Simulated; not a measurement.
# TaWC2: what a guessed cell relaxes into, part 3 of 3

Aim: relax a trial structure of TaWC2 and see where it ends.

DFT PBE, scalar-relativistic, plane waves, PAW. The steps go on from the part before.

## 4. Relaxation on the finer mesh

The end of the coarse run is made exact in the group found at a tolerance of 0.06 Å and reduced to its primitive cell.

Contents of input.yaml:

```yaml
crystal:
  lattice:
    - [2.8654378023, 0.0, 0.0]
    - [-1.4327189011, 2.4815419297, 0.0]
    - [0.0, 0.0, 8.287703845]
  atoms:
    - { symbol: Ta, position: [0.0, 0.0, 0.0] }
    - { symbol: W, position: [0.0, 0.0, 0.5] }
    - { symbol: C, position: [0.0, 0.0, 0.2576878217] }
    - { symbol: C, position: [0.0, 0.0, 0.7423121783] }
basis:
  ecutwfc: 420
kpoints:
  mp_grid: { grid: [18, 18, 6] }
hamiltonian:
  xc: pbe
scf:
  occupations: { method: gaussian, width: 0.1 }
output:
  forces: true
  stress: true
  eigenvalues: true
  write_density: true
  write_potential: true
  elf: true
  volumetric_format: npy
relax:
  adjacent_minimum: "off"
  f_tol: 0.01
  max_steps: 80
  cell: { stress_tol: 0.05 }
```

Started as:

```bash
$ dft run input.yaml --threads 1 --pin off --max-ram 2560MiB --backend cpu --events-out ev --progress --plain --runs-dir out
```

Standard output (excerpt; [...] marks lines left out):

```text
Warning: RAYON_NUM_THREADS=1 ignored (pool sized by the plan → 1); use --threads N
[...]
Pseudopotentials: kind: paw
Pseudopotential: Ta, paw, valence charge 13, recommended cutoff 420 eV (normal), Ta.paw
Pseudopotential: W, paw, valence charge 14, recommended cutoff 420 eV (normal), W.paw
Pseudopotential: C, paw, valence charge 4, recommended cutoff 420 eV (normal), C.paw
Functional definition: PBE
[...]
Crystal: 4 atoms, lattice volume = 58.931 Å³
[...]
  cell:  # Å, volume = 58.8889 Å³
    - [2.8606277625171774, -2.881891108374559e-11, 0.0]
    - [-1.4303138812336307, 2.477376313125323, 0.0]
    - [0.0, 0.0, 8.30959958959587]
  atoms:
    - { symbol: Ta, position: [-9.614389316057247e-37, -6.315935195729642e-38, 0.0] }
    - { symbol: W, position: [-1.4644138712322416e-36, 5.936979082764191e-37, 0.5] }
    - { symbol: C, position: [1.2129264014189831e-36, -2.6526927815956135e-37, 0.25651758369258254] }
    - { symbol: C, position: [1.2129264014189831e-36, -2.6526927815956135e-37, 0.7434824163074176] }
```

Wall time 1.7 min (1 thread of Arm Neoverse N1, shared host); peak memory 0.46 GiB.

The steps of the relaxation:

```
step  energy from step 1 (eV/cell)  largest force component (eV/Å)  pressure (GPa)  volume (Å³)
   1                        0.0000                          0.2289            0.46        58.93
   2                       -0.0029                          0.0786            0.35        58.82
   3                       -0.0027                          0.0225           -0.46        59.07
   4                       -0.0032                          0.0006            0.00        58.89
   5                       -0.0032                          0.0008            0.00        58.89
```

Step 1 is the start. Step 5 repeats the geometry before it on a plane-wave basis chosen anew for that cell, so its energy need not be comparable with the rows above.

|  | before | after | change |
| --- | --- | --- | --- |
| a (Å) | 2.865 | 2.861 | -0.2 % |
| b (Å) | 2.865 | 2.861 | -0.2 % |
| c (Å) | 8.288 | 8.310 | +0.3 % |
| volume (Å³/atom) | 14.73 | 14.72 | -0.1 % |
| shortest distance (Å) | 2.008 | 2.023 | +0.7 % |
| space group (0.01 Å) | P6/mmm | P6/mmm | same |

Forces and stress were held to the start's 24 operations: a distortion of lower symmetry was not tested.

Density in a lattice plane of the grid's cell (edges 2.86 and 8.31 Å, at 0.000 of the third edge), which holds Ta and W and C.

Ten even steps from '0' (0.11 e/Å³) to '9' (5.27 e/Å³):
```
87200027
31000001
11000001
32000002
22100012
32000002
11000001
32000002
98200028
69400049
98200028
32000002
11000001
32000002
22100012
32000002
11000001
31000001
87200027
58400048
```
Columns run along the first of these edges and rows up along the second, over one cell in 8 and 20 even steps from the bottom left corner. Atoms in the plane (fractional): Ta at (1.00, 0.00), W at (1.00, 0.50), C at (0.00, 0.26), C at (0.00, 0.74).

ELF in the same plane.

Values, 12 rows by 6 columns:
```
0.66 0.45 0.14 0.29 0.14 0.45
0.88 0.80 0.41 0.18 0.41 0.80
0.12 0.59 0.54 0.11 0.54 0.59
0.89 0.83 0.47 0.17 0.47 0.83
0.61 0.42 0.18 0.30 0.18 0.42
0.00 0.63 0.34 0.37 0.34 0.63
0.61 0.42 0.18 0.30 0.18 0.42
0.89 0.83 0.47 0.17 0.47 0.83
0.12 0.59 0.54 0.11 0.54 0.59
0.88 0.80 0.41 0.18 0.41 0.80
0.66 0.45 0.14 0.29 0.14 0.45
0.00 0.63 0.38 0.32 0.38 0.63
```
Columns run along the first of these edges and rows up along the second, over one cell in 6 and 12 even steps from the bottom left corner. Atoms in the plane (fractional): Ta at (1.00, 0.00), W at (1.00, 0.50), C at (0.00, 0.26), C at (0.00, 0.74).

Both are smooth fields of the valence electrons: close to the nuclei they are not physical.

Maxima of ELF outside the ion cores: 0.92 in the shell around C, 0.5 Å from C; 0.61 between the atoms, 1.7 Å from Ta.

## 5. What came out

What follows sums up all 3 parts. Changes of volume or cell count from the first structure of part 1.

| quantity | value |
| --- | --- |
| symmetry at the end (tolerance 0.05 Å) | space group P6/mmm (No. 191) |
| conventional cell | a = 2.861 Å, b = 2.861 Å, c = 8.310 Å, α = 90.00°, β = 90.00°, γ = 120.00° |
| volume | 14.72 Å³/atom |
| energy over the elements | +2.01 eV/atom |
| gap on the mesh | none (metal) |

What this shows: The space group P6/mmm (No. 191) is kept, and the volume per atom shrinks by 18.0 % from the first guess. The formation energy is positive, so the separate elements lie lower. No finished test with a distortion of lower symmetry is shown, so the end may be a saddle point. The runs treat Ta, W without spin-orbit coupling.
